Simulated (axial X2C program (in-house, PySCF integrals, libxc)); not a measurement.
**All-electron X2C curves of FeCa**

What are the state, bond length, wavenumber and bond energy of FeCa, and what does spin–orbit coupling change?

Program: an in-house X2C program for linear molecules on PySCF integrals. Level of theory: all-electron X2C, Fe dyall-cv3z, Ca dyall-cv3z. These are calculated values, not measurements.

## 1. The job

The input, task.json:

```json
{
 "zs": [
  26,
  20
 ],
 "q": 0,
 "bas": [
  "dyall-cv3z",
  "dyall-cv3z"
 ],
 "levels": [
  "PBE0",
  "HF",
  "PBEsol"
 ],
 "cc": true,
 "r0": 2.87,
 "thr": -1.0,
 "nmax": 90,
 "npts": 10,
 "nst": 2,
 "ntry": 6
}
```

Keys: zs atomic numbers; q charge; bas basis sets; levels methods (HF also brings MP2); cc coupled cluster on or off; r0 starting distance in Å; thr threshold in hartree for freezing inner shells (an s shell follows its p shell); nmax most natural virtual spinors; npts points asked for on the curve; nst determinants followed; ntry starts of the search.

Run with:

```console
$ python so2c.py task.json out
```

Spin-free means the one-electron spin-free X2C Hamiltonian; two-component (2c) means X2C with spin–orbit coupling and atomic mean-field two-electron Coulomb and Gaunt terms. Basis: Fe dyall-cv3z contracted to [9s10p6d3f2g], Ca dyall-cv3z contracted to [11s12p6d4f]; Gaussian nuclei, density fitting. Masses: Fe 55.935 u, Ca 39.963 u.

Notation: σ, π±, δ± give the projection m of an orbital's angular momentum (0, ±1, ±2), α and β its spin, Λ and M_S the sums; ω is the projection of a spinor's total angular momentum and Ω the sum. Logs are in hartree.

The results follow Hamiltonian by Hamiltonian and level by level.

## 2. Which state to follow

PBE0 moves the distance from 2.870 Å to 2.742 Å and compares determinants there.

Spin-free determinants:

```json
{"ΔE (eV)": "0.00", "state": "M_S = 2, Λ = 0", "open shells": "beyond closed shells: 2 × σα, δ+α, δ-α"}
{"ΔE (eV)": "0.20", "state": "M_S = 1, Λ = 0", "open shells": "beyond closed shells: δ+α, δ-α"}
{"ΔE (eV)": "0.54", "state": "M_S = 2, Λ = 1", "open shells": "beyond closed shells: σα, π+α, π+β, π-α, δ+α, δ-α"}
{"ΔE (eV)": "0.58", "state": "M_S = 2, Λ = 3", "open shells": "beyond closed shells: 2 × σα, π+α, π+β, π-α, δ+α, δ+β, δ-α"}
{"ΔE (eV)": "1.31", "state": "M_S = 3, Λ = 2", "open shells": "beyond closed shells: 2 × σα, 2 × π+α, π+β, π-α, δ+α, δ-α"}
{"ΔE (eV)": "1.31", "state": "M_S = 3, Λ = 0", "open shells": "beyond closed shells: 2 × σα, π+α, π+β, 2 × π-α, δ+α, δ-α"}
{"ΔE (eV)": "1.44", "state": "M_S = 2, Λ = 1", "open shells": "beyond closed shells: σα, π+α, δ+α, δ-α"}
```

Two-component determinants:

```csv
ΔE (eV),state,open shells
0.00,Ω = 2,"excess of +ω over −ω: 2 × ω = 1/2, ω = -3/2, ω = 5/2"
0.20,Ω = 1,"excess of +ω over −ω: ω = -3/2, ω = 5/2"
0.52,Ω = 5,"excess of +ω over −ω: 2 × ω = 1/2, ω = 3/2, ω = 5/2"
0.53,Ω = 3,"excess of +ω over −ω: ω = 1/2, ω = 5/2"
0.64,Ω = 1,"excess of +ω over −ω: ω = -1/2, ω = 3/2"
1.45,Ω = 3,"excess of +ω over −ω: ω = 1/2, ω = 5/2"
1.52,Ω = 0,"excess of +ω over −ω: ω = 1/2, 2 × ω = -3/2, ω = 5/2"
```

## 3. PBE0, spin-free

State followed: M_S = 2, Λ = 0 (beyond closed shells: 2 × σα, δ+α, δ-α). The scan is laid around 2.742 Å, a first estimate of the minimum, and this SCF restarts from the orbitals of the search.

The SCF at the reference distance of 2.742 Å:

```text
spin-free X2C-1e  PBE0
basis functions 213  fitting functions 940  grid points 5804
iter        total energy     max residual
   1      -1952.727229540     3.92e-05
   2      -1952.727229361     1.45e-04
   3      -1952.727229567     8.87e-06
   4      -1952.727229569     4.87e-06
   5      -1952.727229571     1.21e-06
converged
one-electron -2890.93984107  Coulomb 930.06740200  exact exchange -22.59326534  xc functional -69.61606553  nuclear repulsion 100.35454036
```

Along the bond, energies from the lowest point:

```csv
R (Å),E (eV),μ (D),HOMO (eV),LUMO (eV),iterations
2.495,0.1223,0.42,-3.75,-1.71,14
2.578,0.0501,0.54,-3.79,-1.75,14
2.660,0.0113,0.67,-3.83,-1.79,14
2.742,0.0000,0.81,-3.88,-1.83,5
2.838,0.0146,0.98,-3.93,-1.88,14
2.934,0.0524,1.15,-3.98,-1.92,13
3.057,0.1255,1.36,-4.03,-1.98,14
```

Dipoles are positive if Ca is the positive end.

Outer orbitals at the reference distance:

| symmetry | occupied | ε (eV) | atomic character |
| --- | --- | --- | --- |
| π+β | yes | -29.88 | 100% Ca p |
| π-β | yes | -29.88 | 100% Ca p |
| π-α | yes | -29.86 | 100% Ca p |
| π+α | yes | -29.86 | 100% Ca p |
| σβ | yes | -29.77 | 99% Ca p |
| σα | yes | -29.76 | 99% Ca p |
| δ+α | yes | -8.26 | 100% Fe d |
| δ-α | yes | -8.26 | 100% Fe d |
| σα | yes | -7.72 | 97% Fe d |
| π+α | yes | -6.90 | 98% Fe d |
| π-α | yes | -6.90 | 98% Fe d |
| σα | yes | -5.75 | 58% Fe s, 31% Ca s, 6% Ca p |
| σβ | yes | -5.38 | 43% Fe s, 38% Ca s, 9% Ca p |
| π-β | yes | -4.50 | 87% Fe d, 7% Ca d, 4% Ca p |
| π+β | yes | -4.50 | 87% Fe d, 7% Ca d, 4% Ca p |
| σα | yes | -3.88 | 38% Ca s, 33% Ca p, 17% Fe p |
| σβ | no | -1.83 | 33% Ca p, 31% Ca s, 18% Fe p |
| π-α | no | -1.27 | 64% Ca p, 34% Fe p |
| π+α | no | -1.27 | 64% Ca p, 34% Fe p |
| π-β | no | -0.95 | 46% Ca p, 39% Fe p, 9% Fe d |

PBE0 fields in the half plane through the axis: z from -2.4 to 5.1 Å across, distance from the axis 0.15 to 2.25 Å upwards; Fe lies at z = 0 and Ca at z = 2.742 Å; the ELF is damped to zero where the density is low.

log10 density (e/bohr³). Ten even steps from '0' (-4.08 ) to '9' (1.38 ):
```
00011112222222222222221111
00111222222222222222222211
01122233333333333332222221
11223333334333333333332222
11223344444444344444333222
12233455655444455665433322
12234567776544466776543322
12234568986544567976543322
```

ELF. Ten even steps from '0' (0.00 ) to '9' (0.98 ):
```
00011222234443334678999864
00133322345665433357899997
01344322246776421013689999
12444321125776200000269999
13444321113575102331026999
23332223333352137886113899
22221147774231178688512799
22211146664111381818711699
```

Re = 2.740 Å, ωe = 196.3 cm⁻¹, ωexe = 0.663 cm⁻¹, Be = 0.09635 cm⁻¹, De = 0.511 eV, μ = 0.80 D.

## 4. HF, spin-free

The SCF at the reference distance of 2.742 Å:

```text
spin-free X2C-1e  HF
basis functions 213  fitting functions 940  grid points 5804
iter        total energy     max residual
   1      -1950.890960053     1.16e-01
   2      -1950.923684925     1.36e-02
   3      -1950.926065895     2.09e-02
   4      -1950.929451569     3.35e-03
   5      -1950.930266007     1.84e-03
   6      -1950.930753753     1.46e-03
   7      -1950.931079998     1.31e-03
   8      -1950.931361840     1.32e-03
   9      -1950.931697485     1.36e-03
  10      -1950.932302815     1.51e-03
  11      -1950.933322207     2.04e-03
  12      -1950.933273625     1.06e-03
  13      -1950.933871652     2.57e-03
  14      -1950.933783043     7.89e-04
  15      -1950.934014733     3.48e-04
  16      -1950.934022598     3.64e-04
  17      -1950.934027092     1.36e-04
  18      -1950.934029309     7.94e-05
  19      -1950.934029478     2.15e-05
  20      -1950.934029505     2.43e-06
  21      -1950.934029506     1.68e-06
converged
one-electron -2888.44462895  Coulomb 927.64838999  exact exchange -90.49233091  xc functional 0.00000000  nuclear repulsion 100.35454036
```

No constants are quoted: the solution changes its character somewhere along the scan, so the fit is set aside.

## 5. PBEsol, spin-free

Output at 2.742 Å:

```text
spin-free X2C-1e  PBEsol
basis functions 213  fitting functions 940  grid points 5804
iter        total energy     max residual
   1      -1950.637696968     6.59e-02
   2      -1950.564945387     1.07e-01
   3      -1950.307322724     1.73e-01
   4      -1950.627459332     3.98e-02
   5      -1950.631085937     4.16e-02
   6      -1950.645252673     6.91e-03
   7      -1950.645631429     6.60e-04
   8      -1950.645637118     1.24e-04
   9      -1950.645637374     1.44e-04
  10      -1950.645637546     6.88e-05
  11      -1950.645637577     4.01e-05
  12      -1950.645637593     2.17e-06
  13      -1950.645637593     1.06e-06
converged
one-electron -2890.37849627  Coulomb 929.42515377  exact exchange 0.00000000  xc functional -90.04683545  nuclear repulsion 100.35454036
```

Re = 2.656 Å, ωe = 211.0 cm⁻¹, ωexe = 0.602 cm⁻¹, Be = 0.1025 cm⁻¹, De = 1.54 eV, μ = 0.91 D.

## 6. MP2 and beyond, spin-free

Correlated methods: 10 electrons correlated (frozen shells, counted by type: Fe 3 s, 2 p; Ca 3 s, 2 p), 304 virtual spinors in MP2, 89 natural virtuals in coupled cluster.

Output of the correlated part at 2.742 Å:

```text
correlated 10  virtual 304  natural virtual 89  E(MP2) -0.266095545  MP2 remainder -0.012793682
iter   CCSD correlation   residual
   1     -0.238934228   1.70e-01
   2     -0.252816576   9.44e-02
   3     -0.260462477   5.62e-02
   4     -0.262099376   2.91e-02
   5     -0.263656730   1.70e-02
   6     -0.264069590   7.88e-03
   7     -0.264128033   3.86e-03
   8     -0.264217132   2.03e-03
   9     -0.264260519   1.15e-03
  10     -0.264277814   5.36e-04
  11     -0.264280287   2.71e-04
  12     -0.264279497   1.26e-04
  13     -0.264277358   6.45e-05
  14     -0.264276868   3.97e-05
  15     -0.264276295   2.24e-05
  16     -0.264276114   1.32e-05
  17     -0.264276002   7.76e-06
  18     -0.264275757   4.74e-06
  19     -0.264275640   2.66e-06
  20     -0.264275558   1.62e-06
  21     -0.264275481   9.76e-07
  22     -0.264275475   4.37e-07
(T) -0.013434125  T1 0.0928  D1 0.1519  max T2 0.121
```

T1 in the output is the amplitude norm over the root of the electron number; divide by √2 for the Lee–Taylor value.

MP2: No constants are quoted: the lowest point is the long end of the scan.

CCSD: No constants are quoted: the reference changes its character somewhere along the scan, so the fit is set aside.

CCSD(T): No constants are quoted: the lowest point is the long end of the scan.

## 7. A higher determinant, spin-free

State: M_S = 1, Λ = 0 (beyond closed shells: δ+α, δ-α).

Output at the reference distance:

```text
spin-free X2C-1e  PBE0
basis functions 213  fitting functions 940  grid points 5804
iter        total energy     max residual
   1      -1952.719837839     1.35e-05
   2      -1952.719837856     1.41e-05
   3      -1952.719837859     8.52e-06
   4      -1952.719837863     6.50e-06
   5      -1952.719837866     2.38e-06
   6      -1952.719837866     1.65e-06
converged
one-electron -2890.99052357  Coulomb 930.11767003  exact exchange -22.59021982  xc functional -69.61130488  nuclear repulsion 100.35454036
```

```csv
R (Å),E above the lowest PBE0 point (eV)
2.495,0.300
2.578,0.236
2.660,0.205
2.742,0.201
2.838,0.225
2.934,0.272
3.057,0.358
```

Re = 2.713 Å, ωe = 203.1 cm⁻¹, ωexe = 0.541 cm⁻¹, Be = 0.09828 cm⁻¹, μ = 1.02 D. ⟨S²⟩ = 3.12 against 2.00 for a pure state, so this determinant mixes spins. Te = 0.20 eV.

## 8. The spin-free curves together

Energy (eV) of the followed determinant, spin-free, from each level's lowest point:

```csv
R (Å),PBE0,HF (jumps),MP2 (its reference jumps),CCSD (its reference jumps),CCSD(T) (its reference jumps),PBEsol
2.495,0.122,0.288,0.639,0.196,0.267,0.057
2.578,0.050,0.157,0.536,0.101,0.174,0.013
2.660,0.011,0.070,0.447,0.041,0.114,0.000
2.742,0.000,0.020,0.363,0.010,0.078,0.013
2.838,0.015,0.000,0.253,0.000,0.055,0.054
2.934,0.052,0.008,0.093,0.003,0.029,0.115
3.057,0.126,0.027,0.000,0.013,0.000,0.216
```

## 9. PBE0, 2c

State followed: Ω = 2 (excess of +ω over −ω: 2 × ω = 1/2, ω = -3/2, ω = 5/2). The scan is laid around 2.742 Å, a first estimate of the minimum, and this SCF restarts from the orbitals of the search.

Output at 2.742 Å:

```text
two-component X2C + atomic mean field  PBE0
basis functions 213  fitting functions 940  grid points 5804
iter        total energy     max residual
   1      -1952.259316717     2.53e-05
   2      -1952.259316724     1.74e-05
   3      -1952.259316727     1.42e-05
   4      -1952.259316729     7.95e-06
converged
one-electron -2889.76719680  Coulomb 929.82058904  exact exchange -22.58709729  xc functional -69.59690231  nuclear repulsion 100.35454036  atomic mean-field constant -0.48324974
```

Along the bond, energies from the lowest point:

```csv
R (Å),E (eV),μ (D),HOMO (eV),LUMO (eV),iterations
2.495,0.1226,0.42,-3.75,-1.71,14
2.578,0.0503,0.54,-3.79,-1.75,14
2.660,0.0114,0.67,-3.83,-1.79,14
2.742,0.0000,0.81,-3.88,-1.83,4
2.838,0.0145,0.98,-3.93,-1.88,14
2.934,0.0521,1.15,-3.97,-1.92,13
3.057,0.1250,1.35,-4.02,-1.98,14
```

Dipoles are positive if Ca is the positive end.

Outer spinors at the reference distance:

| ω | occupied | ε (eV) | atomic character | λ mixture |
| --- | --- | --- | --- | --- |
| 1/2 | yes | -30.08 | 100% Ca p | 78% π, 22% σ |
| -1/2 | yes | -30.07 | 100% Ca p | 77% π, 23% σ |
| -3/2 | yes | -29.74 | 100% Ca p | 100% π |
| 3/2 | yes | -29.73 | 100% Ca p | 100% π |
| -1/2 | yes | -29.66 | 99% Ca p | 77% σ, 23% π |
| 1/2 | yes | -29.66 | 99% Ca p | 78% σ, 22% π |
| -3/2 | yes | -8.32 | 100% Fe d | 100% δ |
| 5/2 | yes | -8.21 | 100% Fe d | 100% δ |
| 1/2 | yes | -7.72 | 97% Fe d | 100% σ |
| -1/2 | yes | -6.93 | 98% Fe d | 100% π |
| 3/2 | yes | -6.87 | 98% Fe d | 100% π |
| 1/2 | yes | -5.75 | 58% Fe s, 31% Ca s, 6% Ca p | 100% σ |
| -1/2 | yes | -5.38 | 43% Fe s, 38% Ca s, 9% Ca p | 100% σ |
| 1/2 | yes | -4.53 | 87% Fe d, 7% Ca d, 3% Ca p | 100% π |
| -3/2 | yes | -4.47 | 86% Fe d, 8% Ca d, 4% Ca p | 100% π |
| 1/2 | yes | -3.88 | 38% Ca s, 33% Ca p, 17% Fe p | 100% σ |
| -1/2 | no | -1.83 | 33% Ca p, 31% Ca s, 18% Fe p | 100% σ |
| -1/2 | no | -1.27 | 64% Ca p, 35% Fe p | 100% π |
| 3/2 | no | -1.26 | 65% Ca p, 34% Fe p | 100% π |
| 1/2 | no | -0.96 | 45% Ca p, 39% Fe p, 9% Fe d | 100% π |

PBE0 fields in the half plane through the axis: z from -2.4 to 5.1 Å across, distance from the axis 0.15 to 2.25 Å upwards; Fe lies at z = 0 and Ca at z = 2.742 Å; the ELF is damped to zero where the density is low.

log10 density (e/bohr³). Ten even steps from '0' (-4.08 ) to '9' (1.38 ):
```
00011112222222222222221111
00111222222222222222222211
01122233333333333332222221
11223333333333333333332222
11223344444444344444333222
12233455655444455665433322
12234567776544466776543322
12234568986544567976543322
```

ELF. Ten even steps from ' ' (0.00 ) to '@' (0.98 ):
```
      ....::::::::--======------==**##%%@@@@@@%%**==
    ..------::::--==++****++==------++##%%@@@@@@@@##
  ..--====--::::::==**####**==::..  ..--**%%@@@@@@@@
..::======--::....::++####**::          ::**@@@@@@@@
..--======--::......--++##++..  ::----..  ::**@@@@@@
::------::::::----------++::..--##%%%%**....--%%@@@@
::::::::....==######==::--....##%%**%%%%++..::##@@@@
::::::......==******==......--%%..%%..%%##....**@@@@
```

Re = 2.740 Å, ωe = 196.1 cm⁻¹, ωexe = 0.663 cm⁻¹, Be = 0.09632 cm⁻¹, De = 0.515 eV, μ = 0.80 D.

## 10. HF, 2c

Output at 2.742 Å:

```text
two-component X2C + atomic mean field  HF
basis functions 213  fitting functions 940  grid points 5804
iter        total energy     max residual
   1      -1950.423706293     1.17e-01
   2      -1950.456441763     1.37e-02
   3      -1950.458826851     2.09e-02
   4      -1950.462206380     3.34e-03
   5      -1950.463017657     1.84e-03
   6      -1950.463500834     1.53e-03
   7      -1950.463822462     1.52e-03
   8      -1950.464095562     1.60e-03
   9      -1950.464395250     1.65e-03
  10      -1950.464704520     1.74e-03
  11      -1950.464850812     1.83e-03
  12      -1950.464820521     1.76e-03
  13      -1950.465131785     1.37e-03
  14      -1950.466174797     2.78e-03
  15      -1950.466309389     2.40e-03
  16      -1950.466250512     1.34e-03
  17      -1950.466592825     1.10e-03
  18      -1950.466610890     3.87e-04
  19      -1950.466625073     2.62e-04
  20      -1950.466623466     2.24e-04
  21      -1950.466627915     1.71e-04
  22      -1950.466628391     1.19e-04
  23      -1950.466628882     5.40e-05
  24      -1950.466629091     1.48e-05
  25      -1950.466629117     6.40e-06
  26      -1950.466629127     5.81e-06
  27      -1950.466629133     5.09e-06
  28      -1950.466629139     4.08e-06
  29      -1950.466629144     2.34e-06
  30      -1950.466629146     1.13e-06
converged
one-electron -2887.32783475  Coulomb 927.45806140  exact exchange -90.46814642  xc functional 0.00000000  nuclear repulsion 100.35454036  atomic mean-field constant -0.48324974
```

No constants are quoted: the solution changes its character somewhere along the scan, so the fit is set aside.

## 11. PBEsol, 2c

Output at 2.742 Å:

```text
two-component X2C + atomic mean field  PBEsol
basis functions 213  fitting functions 940  grid points 5804
iter        total energy     max residual
   1      -1950.169929269     6.59e-02
   2      -1950.096798587     1.07e-01
   3      -1949.839216204     1.73e-01
   4      -1950.159695054     3.99e-02
   5      -1950.163152618     4.20e-02
   6      -1950.177487075     6.99e-03
   7      -1950.177871883     6.63e-04
   8      -1950.177877664     1.24e-04
   9      -1950.177877927     1.42e-04
  10      -1950.177878094     6.81e-05
  11      -1950.177878124     4.01e-05
  12      -1950.177878139     2.28e-06
  13      -1950.177878139     1.08e-06
converged
one-electron -2889.20492982  Coulomb 929.17736728  exact exchange 0.00000000  xc functional -90.02160622  nuclear repulsion 100.35454036  atomic mean-field constant -0.48324974
```

Re = 2.657 Å, ωe = 210.8 cm⁻¹, ωexe = 0.601 cm⁻¹, Be = 0.1025 cm⁻¹, De = 1.49 eV, μ = 0.91 D.

## 12. Correlated methods, 2c

Correlated methods: 10 electrons correlated (frozen shells, counted by type: Fe 3 s, 2 p; Ca 3 s, 2 p), 304 virtual spinors in MP2, 90 natural virtuals in coupled cluster.

Output of the correlated part at 2.742 Å:

```text
correlated 10  virtual 304  natural virtual 90  E(MP2) -0.266775147  MP2 remainder -0.012520877
iter   CCSD correlation   residual
   1     -0.239570116   1.70e-01
   2     -0.253313218   9.44e-02
   3     -0.260898040   5.59e-02
   4     -0.262489419   2.91e-02
   5     -0.264062175   1.71e-02
   6     -0.264466672   7.87e-03
   7     -0.264531586   3.91e-03
   8     -0.264618879   2.07e-03
   9     -0.264662873   1.17e-03
  10     -0.264681061   5.44e-04
  11     -0.264683285   2.79e-04
  12     -0.264682953   1.36e-04
  13     -0.264680621   7.32e-05
  14     -0.264679994   4.72e-05
  15     -0.264679331   2.85e-05
  16     -0.264679083   1.82e-05
  17     -0.264678960   1.14e-05
  18     -0.264678672   7.30e-06
  19     -0.264678535   4.23e-06
  20     -0.264678452   2.58e-06
  21     -0.264678371   1.55e-06
  22     -0.264678374   7.04e-07
(T) -0.013577994  T1 0.0917  D1 0.1519  max T2 0.120
```

MP2: No constants are quoted: the lowest point is the long end of the scan.

CCSD: No constants are quoted: the reference changes its character somewhere along the scan, so the fit is set aside.

CCSD(T): No constants are quoted: the lowest point is the long end of the scan.

## 13. A higher determinant, 2c

State: Ω = 1 (excess of +ω over −ω: ω = -3/2, ω = 5/2).

Output at the reference distance:

```text
two-component X2C + atomic mean field  PBE0
basis functions 213  fitting functions 940  grid points 5804
iter        total energy     max residual
   1      -1952.251933264     1.55e-05
   2      -1952.251933268     1.06e-05
   3      -1952.251933269     7.60e-06
converged
one-electron -2889.81734911  Coulomb 929.87030105  exact exchange -22.58404977  xc functional -69.59212606  nuclear repulsion 100.35454036  atomic mean-field constant -0.48324974
```

```csv
R (Å),E above the lowest PBE0 point (eV)
2.495,0.300
2.578,0.236
2.660,0.205
2.742,0.201
2.838,0.224
2.934,0.271
3.057,0.357
```

Re = 2.713 Å, ωe = 203.0 cm⁻¹, ωexe = 0.542 cm⁻¹, Be = 0.09825 cm⁻¹, μ = 1.02 D. Te = 0.20 eV.

## 14. The 2c curves together

Energy (eV) of the followed determinant, 2c, from each level's lowest point:

```csv
R (Å),PBE0,HF (jumps),MP2 (its reference jumps),CCSD (its reference jumps),CCSD(T) (its reference jumps),PBEsol
2.495,0.123,0.289,0.625,0.200,0.268,0.057
2.578,0.050,0.158,0.521,0.105,0.175,0.013
2.660,0.011,0.071,0.430,0.045,0.114,0.000
2.742,0.000,0.021,0.344,0.013,0.077,0.013
2.838,0.014,0.000,0.230,0.000,0.050,0.053
2.934,0.052,0.007,0.066,0.001,0.021,0.115
3.057,0.125,0.023,0.000,0.015,0.000,0.216
```

Time for the job: 3.5 min (1 thread of Arm Neoverse V2, shared host).

## 15. Constants

Lowest determinant that the search found at its distance, spin-free: M_S = 2, Λ = 0 (beyond closed shells: 2 × σα, δ+α, δ-α).

Lowest determinant that the search found at its distance, 2c: Ω = 2 (excess of +ω over −ω: 2 × ω = 1/2, ω = -3/2, ω = 5/2).

```
Hamiltonian   level  Re (Å)  ωe (cm⁻¹)  De (eV)  μ (D)
  spin-free    PBE0   2.740      196.3    0.511   0.80
  spin-free  PBEsol   2.656      211.0     1.54   0.91
         2c    PBE0   2.740      196.1    0.515   0.80
         2c  PBEsol   2.657      210.8     1.49   0.91
```

Dipoles are positive if Ca is the positive end. No constants: spin-free HF (the solution changes its character somewhere along the scan, so the fit is set aside); spin-free MP2 (the lowest point is the long end of the scan); spin-free CCSD (the reference changes its character somewhere along the scan, so the fit is set aside); spin-free CCSD(T) (the lowest point is the long end of the scan); 2c HF (the solution changes its character somewhere along the scan, so the fit is set aside); 2c MP2 (the lowest point is the long end of the scan); 2c CCSD (the reference changes its character somewhere along the scan, so the fit is set aside); 2c CCSD(T) (the lowest point is the long end of the scan).

Time per point (s) on 1 thread of Arm Neoverse V2, shared host (2c runs); the times are rough: PBE0 0.74, PBEsol 0.46.

At PBE0, going from spin-free to two-component changes Re by 0 mÅ, ωe by -0.1 %; the spin-free picture holds up (part of it comes from the scalar share of the two-electron terms). De moves by 0.00 eV; both De rest on single-determinant atoms, which can miss part of an open shell's spin–orbit lowering.

De refers to Fe + Ca, each in the lowest determinant found, which need not be this curve's own limit. Each curve is one determinant whose occupation by symmetry is held fixed; it was picked as the lowest of a PBE0 search that is not exhaustive. De is counted from the lowest determinant-based energies of the atoms at the same level, without counterpoise correction. Density functionals use the spin component along the axis (collinear). With several unpaired electrons one determinant need not be a pure state. The spin-free determinant is spin-contaminated at some levels.
